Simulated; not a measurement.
# LiSc4: from a guess to a relaxed structure, part 2 of 2

The task: take a trial cell of LiSc4 to zero force and stress.

DFT PBE, scalar-relativistic, plane waves, PAW. The steps go on from the part before.

**4. Spin check on a coarse mesh**

Input file input.yaml:

```yaml
crystal:
  lattice:
    - [5.2243075101, 0.0, 0.0]
    - [0.0, 5.2243075101, 0.0]
    - [0.0, 0.0, 5.2243075101]
  atoms:
    - { symbol: Li, position: [0.0, 0.0, 0.0] }
    - { symbol: Sc, position: [0.0, 0.5, 0.5], spin: 1.0 }
    - { symbol: Sc, position: [0.5, 0.0, 0.5], spin: 1.0 }
    - { symbol: Sc, position: [0.5, 0.5, 0.0], spin: 1.0 }
    - { symbol: Sc, position: [0.5, 0.5, 0.5], spin: 1.0 }
basis:
  ecutwfc: 420
kpoints:
  mp_grid: { grid: [4, 4, 4] }
hamiltonian:
  xc: pbe
scf:
  occupations: { method: gaussian, width: 0.1 }
  lower_state_search: "off"
output:
  forces: true
  stress: true
  eigenvalues: true
  populations: true
magnetization:
  spin_polarized: true
```

Run with:

```sh
$ dft run input.yaml --threads 1 --pin off --max-ram 2048MiB --backend cpu --events-out ev --progress --plain --runs-dir out
```

The program printed:

```text
[... 49 lines left out ...]
SCF 1 converged in 16 iterations: F = -8744.110022 eV  dr2 = 7.59e-11
SCF converged after 16 iterations
Magnetization: 0.0000 μB (23.5000 up, 23.5000 down)
Absolute magnetization: 0.0000 μB (∫|ρ↑−ρ↓|, with the PAW one-centre terms)
Spin contamination: 0.0000 ħ² per cell (⟨S²⟩ above its minimum at these occupations)
Per-site moments (μB) at R_I (Å): [(-2.523104694313199e-7, 1.5238340978006513), (2.2771665289123444e-6, 1.077513423958125), (2.277166528972883e-6, 1.077513423958125), (2.2771665289008607e-6, 1.077513423958125), (4.492681728592324e-6, 1.077513423958125)]
Free energy (F): -8744.110022 eV
Harris-Foulkes:  -8744.110022 eV  (|F-HF|=1.64e-11)
Internal energy: -8744.090550 eV  (E = F + TS)
E sigma→0 (E₀):  -8744.100286 eV
Entropy (-TS):   -0.019472 eV (-3.894 meV/atom)
Fermi energy:    5.920458 eV
--- Per-component energies (eV) ---
  E_band       = -898.683420
  E_kinetic    = 1066.132999
  E_local      = -4752.954723  (includes V_loc(G=0)·N_el)
  E_nonlocal   = 308.171547
  E_hartree    = 1744.650458
  E_xc         = -425.233371
  E_vxc        = -526.790013  (∫ρ·V_xc dr)
  E_paw        = -3846.425319  (= ΣΔE_a)
  E_vpaw       = -482.544220  (= ΣTr[D̂ρ^β])
  E_aug_tail   = 0.000048  (compensation charges beyond the density's cutoff)
  E_ewald      = -2838.432190
  E_smearing   = -0.019472  (= −TS)
  E_closure    = -0.000000  (closes the sum)
  Σ components = -8744.110022   (vs F -8744.110022, Δ=0.00e0)
--- Forces (eV/Å), atoms counted from 1 ---
  atom   1  Li    -0.00000000     0.00000000    -0.00000000
  atom   2  Sc     0.00000000    -0.00000000     0.00000000
  atom   3  Sc     0.00000000    -0.00000000     0.00000000
  atom   4  Sc     0.00000000    -0.00000000    -0.00000000
  atom   5  Sc     0.00000000     0.00000000     0.00000000
  max |Σ_I F_I| component: 2.28e-28 eV/Å
--- Stress (GPa, compression-positive) ---
        0.293770      -0.000000       0.000000
        0.000000       0.293770      -0.000000
        0.000000       0.000000       0.293770
  P = ⅓ Tr σ = 0.2938 GPa (2.938 kbar)
--- Band table (eV; the first three rows and the last of 20) ---
  k-point 0 ↑: bands = ["-43.9143", "-43.8795", "-43.8795", "-42.2401", "-40.6487", "-22.7905", "-22.7905", "-22.7905", "-22.5287", "-22.5287", "-22.5287", "-22.5181", "-22.5181", "-22.5181", "-20.7654", "-20.7654", "-20.7654", "1.7951", "4.7939", "4.7939", "4.7939", "5.3346", "5.3346", "5.4021", "6.2526", "6.2526", "7.0143", "7.0143", "7.0143", "7.8175", "7.8175"]
  k-point 1 ↑: bands = ["-43.9091", "-43.8814", "-43.8795", "-42.2451", "-40.6487", "-22.7841", "-22.7841", "-22.6740", "-22.5309", "-22.5309", "-22.5290", "-22.5212", "-22.5212", "-22.5165", "-20.9091", "-20.7674", "-20.7674", "2.1614", "4.6829", "4.8493", "4.9737", "4.9737", "5.4836", "5.7222", "6.2199", "6.3981", "6.7491", "6.7491", "7.1571", "7.6957", "7.8026"]
  k-point 2 ↑: bands = ["-43.9028", "-43.8843", "-43.8795", "-42.2500", "-40.6487", "-22.7774", "-22.7774", "-22.5518", "-22.5348", "-22.5348", "-22.5294", "-22.5230", "-22.5230", "-22.4981", "-21.0750", "-20.7694", "-20.7694", "2.8701", "3.6586", "4.9088", "5.1992", "5.1992", "5.6195", "5.8395", "6.5375", "6.5375", "6.7089", "6.7921", "7.4102", "7.5714", "7.5890"]
  k-point 9 ↓: bands = ["-43.8843", "-43.8843", "-43.8843", "-42.2703", "-40.6487", "-22.5676", "-22.5676", "-22.5676", "-22.5416", "-22.5030", "-22.5030", "-22.5030", "-22.4760", "-22.4760", "-21.0892", "-21.0892", "-21.0892", "4.8774", "4.8774", "4.8774", "5.2916", "5.4360", "5.4360", "5.4360", "5.9435", "7.0985", "7.0985", "7.0985", "7.7122", "7.7122", "7.7122"]
--- Löwdin populations: 5 sites ---
  site symbol       q [e]    m [muB]
     0     Li      2.8229    -0.0000
     1     Sc     10.7425     0.0000
     2     Sc     10.7425     0.0000
     3     Sc     10.7425     0.0000
     4     Sc     11.4106     0.0000
  spilling = 0.011471 (of n_electrons = 47.000000)
```

Wall time 8.4 s (1 thread of Arm Neoverse V2, shared host); peak memory 0.4 GiB.

By site:

| atom | Löwdin electrons |
| --- | --- |
| Li1 | 2.82 |
| Sc2 | 10.74 |
| Sc3 | 10.74 |
| Sc4 | 10.74 |
| Sc5 | 11.41 |

The Löwdin counts miss 0.54 of the 47 electrons, which the atomic orbitals do not span, so they are no charges.

The same cell is solved with trial moments on Sc. The largest site moment that stays is 0.00 μB and the cell's total 0.00 μB. The workflow keeps spin only above 0.25 μB on a site, so the next run goes without spin.

**5. Full relaxation**

The end of the coarse run is made exact in the group found at a tolerance of 0.06 Å and reduced to its primitive cell.

Input file input.yaml:

```yaml
crystal:
  lattice:
    - [5.2243075101, 0.0, 0.0]
    - [0.0, 5.2243075101, 0.0]
    - [0.0, 0.0, 5.2243075101]
  atoms:
    - { symbol: Li, position: [0.0, 0.0, 0.0] }
    - { symbol: Sc, position: [0.0, 0.5, 0.5] }
    - { symbol: Sc, position: [0.5, 0.0, 0.5] }
    - { symbol: Sc, position: [0.5, 0.5, 0.0] }
    - { symbol: Sc, position: [0.5, 0.5, 0.5] }
basis:
  ecutwfc: 420
kpoints:
  mp_grid: { grid: [8, 8, 8] }
hamiltonian:
  xc: pbe
scf:
  occupations: { method: gaussian, width: 0.1 }
output:
  forces: true
  stress: true
  eigenvalues: true
relax:
  adjacent_minimum: "off"
  f_tol: 0.01
  max_steps: 80
  cell: { stress_tol: 0.05 }
```

Run with:

```sh
$ dft run input.yaml --threads 1 --pin off --max-ram 2048MiB --backend cpu --events-out ev --progress --plain --runs-dir out
```

The program printed:

```text
Warning: RAYON_NUM_THREADS=1 ignored (pool sized by the plan → 1); use --threads N
[... 9 set-up lines as earlier in the session ...]
Crystal: 5 atoms, lattice volume = 142.589 Å³
Basis set: ecut = 420 eV, 2801 PW (Γ), exchange–correlation on 72×72×72 points (8 copies of the dense FFT grid, shifted against one another)
Bands: 29, of which v1, the nominal top of the filled ones, is band 24 counted from 1 (23 counted from 0)
[... 1 set-up line as earlier in the session ...]
Space group: Pm-3m (ITA 221), of the structure as read, at distance tolerance 5.2e-5 Å
k-points: 35 of 512
[... 8 set-up lines as earlier in the session ...]
SCF iter   1: F=—  HF=-8744.103215 eV  |F-HF|=—  |Δ(HF+E_count)|=         —  Δρ=4.57e-3  dr2=3.60e-2  ethr=1.77e-3  ⟨swp⟩=6.0  Hψ=4336  notcnv=0
preconditioner: auto → Kerker (q_TF=auto, 2.268 Å⁻¹)  [metal: Δε(μ)=0.023 eV  Ē_g=1.874 eV  σ=0.100 eV  W_gap=0.13  n_scr=26 (ndim 8)  ℏωp=11.2 eV  f_vac=0.000  D(μ)=4.28/eV (n_scr^D=26)]
SCF iter   2: F=—  HF=-8744.100560 eV  |F-HF|=—  |Δ(HF+E_count)|=   2.65e-3  Δρ=2.79e-3  dr2=1.13e-2  ethr=7.66e-5  ⟨swp⟩=1.9  Hψ=1372  notcnv=0
SCF iter   3: F=—  HF=-8744.098919 eV  |F-HF|=—  |Δ(HF+E_count)|=   1.64e-3  Δρ=7.33e-4  dr2=2.58e-3  ethr=2.41e-5  ⟨swp⟩=2.0  Hψ=1336  notcnv=0
SCF iter   4: F=—  HF=-8744.098650 eV  |F-HF|=—  |Δ(HF+E_count)|=   2.69e-4  Δρ=3.13e-4  dr2=5.08e-4  ethr=5.49e-6  ⟨swp⟩=2.0  Hψ=1119  notcnv=0
SCF iter   5: F=—  HF=-8744.098564 eV  |F-HF|=—  |Δ(HF+E_count)|=   8.65e-5  Δρ=1.45e-4  dr2=3.74e-5  ethr=1.08e-6  ⟨swp⟩=2.0  Hψ=1231  notcnv=0
SCF iter   6: F=—  HF=-8744.098332 eV  |F-HF|=—  |Δ(HF+E_count)|=   2.31e-4  Δρ=4.80e-5  dr2=6.99e-6  ethr=7.95e-8  ⟨swp⟩=3.1  Hψ=1933  notcnv=0
SCF iter   7: F=—  HF=-8744.098331 eV  |F-HF|=—  |Δ(HF+E_count)|=   1.33e-6  Δρ=1.44e-5  dr2=6.49e-7  ethr=1.49e-8  ⟨swp⟩=2.0  Hψ=1231  notcnv=0  defer=1
SCF iter   8: F=-8744.098331 eV  HF=-8744.098331 eV  |F-HF|=1.49e-8  |Δ(HF+E_count)|=   1.29e-7  Δρ=3.76e-6  dr2=4.25e-8  ethr=2.13e-10  ⟨swp⟩=5.1  Hψ=3881  notcnv=0
SCF 1 converged in 8 iterations: F = -8744.098331 eV  dr2 = 4.25e-8
relax step   1: F+E_penalty+E_count = -8744.09833089 eV  Δ(F+E_penalty+E_count) = +0.000e0 eV  max|allowed force component| = 4.305e-29 eV/Å  Δτ_max = 0.0000 Å  P = +0.105 GPa  Ω = 142.589 Å³  (8 SCF iters, dr2 threshold 1.00e-7 eV, accepted)
Crystal: 5 atoms, lattice volume = 143.042 Å³
[... 2 set-up lines as earlier in the session ...]
iter 1 solved again at ethr=1.29e-6 eV; its pass at ethr=3.10e-3 eV (dr2=6.08e-4 eV) is discarded
SCF iter   1: F=—  HF=-8744.098766 eV  |F-HF|=—  |Δ(HF+E_count)|=         —  Δρ=3.59e-4  dr2=6.20e-4  ethr=1.29e-6  ⟨swp⟩=1.2  Hψ=4402  notcnv=0
preconditioner: auto → Kerker (q_TF=auto, 2.266 Å⁻¹)  [metal: Δε(μ)=0.038 eV  Ē_g=1.852 eV  σ=0.100 eV  W_gap=0.20  n_scr=26 (ndim 8)  ℏωp=11.2 eV  f_vac=0.000  D(μ)=4.22/eV (n_scr^D=26)]
SCF iter   2: F=—  HF=-8744.098698 eV  |F-HF|=—  |Δ(HF+E_count)|=   6.79e-5  Δρ=1.15e-4  dr2=8.29e-5  ethr=1.29e-6  ⟨swp⟩=2.0  Hψ=1147  notcnv=0
SCF iter   3: F=—  HF=-8744.098465 eV  |F-HF|=—  |Δ(HF+E_count)|=   2.33e-4  Δρ=3.38e-5  dr2=6.71e-6  ethr=1.76e-7  ⟨swp⟩=2.0  Hψ=1137  notcnv=0
SCF iter   4: F=—  HF=-8744.098462 eV  |F-HF|=—  |Δ(HF+E_count)|=   3.10e-6  Δρ=9.95e-6  dr2=2.61e-7  ethr=1.43e-8  ⟨swp⟩=2.0  Hψ=1218  notcnv=0
iter 5 did not close the SCF: its close was put off for the readings that it lacked (scf_convergence_deferred on its scf_iter line)
SCF iter   5: F=-8744.098462 eV  HF=-8744.098462 eV  |F-HF|=4.11e-9  |Δ(HF+E_count)|=   2.90e-8  Δρ=2.40e-6  dr2=1.77e-8  ethr=5.55e-10  ⟨swp⟩=2.0  Hψ=1207  notcnv=0
SCF iter   6: F=-8744.098462 eV  HF=-8744.098462 eV  |F-HF|=1.86e-10  |Δ(HF+E_count)|=  2.73e-10  Δρ=6.25e-7  dr2=6.89e-10  ethr=3.77e-11  ⟨swp⟩=2.4  Hψ=3268  notcnv=0
SCF 2 converged in 6 iterations: F = -8744.098462 eV  dr2 = 6.89e-10
relax step   2: F+E_penalty+E_count = -8744.09846194 eV  Δ(F+E_penalty+E_count) = -1.310e-4 eV  max|allowed force component| = 3.166e-29 eV/Å  Δτ_max = 0.0000 Å  P = +0.027 GPa  Ω = 143.042 Å³  energy of the carried Pulay correction = -5.450e-5 eV  (6 SCF iters, dr2 threshold 2.74e-8 eV, accepted)
Initial wavefunctions: pseudopotential atomic-orbital guess (no wavefunctions were taken with the density)
iter 1 solved again at ethr=2.78e-6 eV; its pass at ethr=3.10e-3 eV (dr2=1.31e-3 eV) is discarded
SCF iter   1: F=—  HF=-8744.098732 eV  |F-HF|=—  |Δ(HF+E_count)|=         —  Δρ=1.94e-5  dr2=1.68e-8  ethr=2.78e-6  ⟨swp⟩=2.9  Hψ=6095  notcnv=0
eigensolver tolerance schedule: the retry pair's looser diagonalisation over-reported the residual by 77644.65 of it (diagonalisation noise at an unbounded share of the residual, at the tolerance the schedule requests for it); recorded, not acted on — ethr = c·dr2/N_el stays at c = 1.0e-1
preconditioner: auto → Kerker (q_TF=auto, 2.266 Å⁻¹)  [metal: Δε(μ)=0.036 eV  Ē_g=1.852 eV  σ=0.100 eV  W_gap=0.20  n_scr=26 (ndim 8)  ℏωp=11.2 eV  f_vac=0.000  D(μ)=4.23/eV (n_scr^D=26)]
SCF iter   2: F=—  HF=-8744.098516 eV  |F-HF|=—  |Δ(HF+E_count)|=   2.16e-4  Δρ=1.02e-5  dr2=7.18e-9  ethr=3.58e-11  ⟨swp⟩=3.5  Hψ=2722  notcnv=0
SCF iter   3: F=—  HF=-8744.098517 eV  |F-HF|=—  |Δ(HF+E_count)|=   9.56e-7  Δρ=4.17e-6  dr2=8.69e-10  ethr=1.53e-11  ⟨swp⟩=2.0  Hψ=1701  notcnv=0
SCF iter   4: F=—  HF=-8744.098517 eV  |F-HF|=—  |Δ(HF+E_count)|=   1.62e-7  Δρ=1.64e-6  dr2=1.92e-10  ethr=1.85e-12  ⟨swp⟩=2.0  Hψ=1701  notcnv=0
iter 5 did not close the SCF: its close was put off for the readings that it lacked (scf_convergence_deferred on its scf_iter line)
SCF iter   5: F=-8744.098517 eV  HF=-8744.098517 eV  |F-HF|=1.38e-9  |Δ(HF+E_count)|=   2.99e-8  Δρ=3.55e-7  dr2=4.56e-11  ethr=1.00e-12  ⟨swp⟩=2.0  Hψ=1695  notcnv=0
SCF iter   6: F=-8744.098517 eV  HF=-8744.098517 eV  |F-HF|=3.82e-11  |Δ(HF+E_count)|=   1.34e-9  Δρ=9.07e-8  dr2=1.07e-11  ethr=1.00e-12  ⟨swp⟩=2.8  Hψ=2988  notcnv=0
SCF 3 converged in 6 iterations: F = -8744.098517 eV  dr2 = 1.07e-11
relax step   3: F+E_penalty+E_count = -8744.09851677 eV  Δ(F+E_penalty+E_count) = -5.484e-5 eV  max|allowed force component| = 2.977e-29 eV/Å  Δτ_max = 0.0000 Å  P = +0.027 GPa  Ω = 143.042 Å³  stress off target by 2.68e-2 GPa  SCF on the basis re-selected at this cell (its energy is not comparable with the rows above)  (6 SCF iters)
basis re-selected at this cell: Δ(F+E_penalty+E_count) = -5.484e-5 eV, ΔP = -0.000 GPa vs the last step (what re-selecting the basis moved, of the pressure what is left beyond the Pulay correction that the steps carried, after the strain that the cell walked since its last selection, with what the two solves' SCF thresholds leave and, on support functions, any second-order correction that the steps lacked; it is no measure of the basis error at this ecutwfc). This SCF's stress stands 2.68e-2 GPa from its target on what of the cell is left free (relax.cell.stress_tol is 5.00e-2 GPa) and its largest allowed force component is 2.98e-29 eV/Å (relax.f_tol is 1.00e-2 eV/Å): within both
SCF converged after 6 iterations
Free energy (F): -8744.098517 eV
Harris-Foulkes:  -8744.098517 eV  (|F-HF|=3.82e-11)
Internal energy: -8744.077383 eV  (E = F + TS)
E sigma→0 (E₀):  -8744.087950 eV
Entropy (-TS):   -0.021133 eV (-4.227 meV/atom)
Fermi energy:    5.875375 eV
--- Per-component energies (eV) ---
  E_band       = -899.250485
  E_kinetic    = 1066.210191
  E_local      = -4758.710741  (includes V_loc(G=0)·N_el)
  E_nonlocal   = 308.410315
  E_hartree    = 1747.133609
  E_xc         = -425.155872
  E_vxc        = -526.689317  (∫ρ·V_xc dr)
  E_paw        = -3846.529914  (= ΣΔE_a)
  E_vpaw       = -482.738234  (= ΣTr[D̂ρ^β])
  E_aug_tail   = 0.000047  (compensation charges beyond the density's cutoff)
  E_ewald      = -2835.435017
  E_smearing   = -0.021133  (= −TS)
  E_closure    = 0.000000  (closes the sum)
  Σ components = -8744.098517   (vs F -8744.098517, Δ=0.00e0)
--- Forces (eV/Å), atoms counted from 1 ---
  atom   1  Li    -0.00000000    -0.00000000    -0.00000000
  atom   2  Sc     0.00000000    -0.00000000     0.00000000
  atom   3  Sc     0.00000000    -0.00000000     0.00000000
  atom   4  Sc     0.00000000     0.00000000     0.00000000
  atom   5  Sc     0.00000000    -0.00000000     0.00000000
  max |Σ_I F_I| component: 9.31e-29 eV/Å
--- Stress (GPa, compression-positive) ---
        0.026770       0.000000       0.000000
        0.000000       0.026770      -0.000000
        0.000000      -0.000000       0.026770
  P = ⅓ Tr σ = 0.0268 GPa (0.268 kbar)
--- Band table (eV; the first three rows and the last of 35) ---
  k-point 0: bands = ["-43.9288", "-43.8949", "-43.8949", "-42.2277", "-40.6732", "-22.8006", "-22.8006", "-22.8006", "-22.5444", "-22.5444", "-22.5444", "-22.5339", "-22.5339", "-22.5339", "-20.7619", "-20.7619", "-20.7619", "1.7731", "4.7851", "4.7851", "4.7851", "5.3214", "5.3214", "5.3806", "6.2362", "6.2362", "6.9829", "6.9829", "6.9829"]
  k-point 1: bands = ["-43.9274", "-43.8954", "-43.8949", "-42.2291", "-40.6732", "-22.7987", "-22.7987", "-22.7687", "-22.5449", "-22.5449", "-22.5445", "-22.5349", "-22.5349", "-22.5337", "-20.8014", "-20.7625", "-20.7625", "1.8675", "4.8010", "4.8341", "4.8341", "5.1676", "5.3660", "5.4704", "6.1564", "6.2694", "6.8936", "6.8936", "7.0415"]
  k-point 2: bands = ["-43.9237", "-43.8968", "-43.8949", "-42.2325", "-40.6732", "-22.7942", "-22.7942", "-22.6866", "-22.5466", "-22.5466", "-22.5447", "-22.5370", "-22.5370", "-22.5324", "-20.9026", "-20.7639", "-20.7639", "2.1385", "4.6594", "4.8406", "4.9635", "4.9635", "5.4724", "5.7005", "6.2074", "6.3792", "6.7226", "6.7226", "7.1328"]
  k-point 34: bands = ["-43.8997", "-43.8997", "-43.8997", "-42.2570", "-40.6732", "-22.5829", "-22.5829", "-22.5829", "-22.5588", "-22.5189", "-22.5189", "-22.5189", "-22.4937", "-22.4937", "-21.0779", "-21.0779", "-21.0779", "4.8539", "4.8539", "4.8539", "5.2715", "5.4149", "5.4149", "5.4149", "5.9096", "7.0791", "7.0791", "7.0791", "7.6883"]
--- Relaxed structure (2 steps of the walk, 2 accepted, 1 SCFs on fresh bases) ---
  F+E_penalty+E_count = -8744.09851677 eV   max|allowed force component| = 2.977e-29 eV/Å   (the final SCF, on the basis selected at the relaxed cell)
  cell:  # Å, volume = 143.0417 Å³
    - [5.229829820923139, 0.0, 1.6049416203226965e-35]
    - [0.0, 5.229829820923139, 2.407412430484045e-35]
    - [1.6049416203226965e-35, 2.407412430484045e-35, 5.229829820923139]
  atoms:
    - { symbol: Li, position: [4.320092470084309e-38, -8.880190077395525e-38, -3.6000770584035917e-38] }
    - { symbol: Sc, position: [-2.448052399714443e-37, 0.5, 0.5] }
    - { symbol: Sc, position: [0.5, 4.320092470084308e-38, 0.5] }
    - { symbol: Sc, position: [0.5, 0.5, 0.0] }
    - { symbol: Sc, position: [0.5, 0.5, 0.5] }
```

It took 22 s on 1 thread of Arm Neoverse V2, shared host; peak memory 0.43 GiB.

The steps of the relaxation:

```csv
step,E - E(step 1) (eV/cell),largest force component (eV/Å),pressure (GPa),volume (Å³)
1,0.0000,0.0000,0.10,142.59
2,-0.0001,0.0000,0.03,143.04
3,-0.0002,0.0000,0.03,143.04
```

Step 1 is the start. Step 3 repeats the geometry before it on a plane-wave basis chosen anew for that cell, so its energy need not be comparable with the rows above.

|  | before | after | change |
| --- | --- | --- | --- |
| a (Å) | 5.224 | 5.230 | +0.1 % |
| b (Å) | 5.224 | 5.230 | +0.1 % |
| c (Å) | 5.224 | 5.230 | +0.1 % |
| volume (Å³/atom) | 28.52 | 28.61 | +0.3 % |
| shortest distance (Å) | 2.612 | 2.615 | +0.1 % |
| space group (0.01 Å) | Pm-3m | Pm-3m | same |

The run keeps the 48 symmetry operations of the start, so it could not have lowered the symmetry.

**6. What came out**

What follows sums up all 2 parts. Changes of volume or cell count from the first structure of part 1.

| quantity | value |
| --- | --- |
| symmetry at the end (tolerance 0.05 Å) | space group Pm-3m (No. 221) |
| conventional cell | a = 5.230 Å, b = 5.230 Å, c = 5.230 Å, α = 90.00°, β = 90.00°, γ = 90.00° |
| volume | 28.61 Å³/atom |
| energy over the elements | +0.77 eV/atom |
| gap on the mesh | none (metal) |

What this shows: The space group Pm-3m (No. 221) is kept, and the volume per atom grows by 66.5 % from the first guess. With a positive formation energy it can't be a ground state. No finished test with a distortion of lower symmetry is shown, so the end may be a saddle point. Other magnetic orders were not searched.
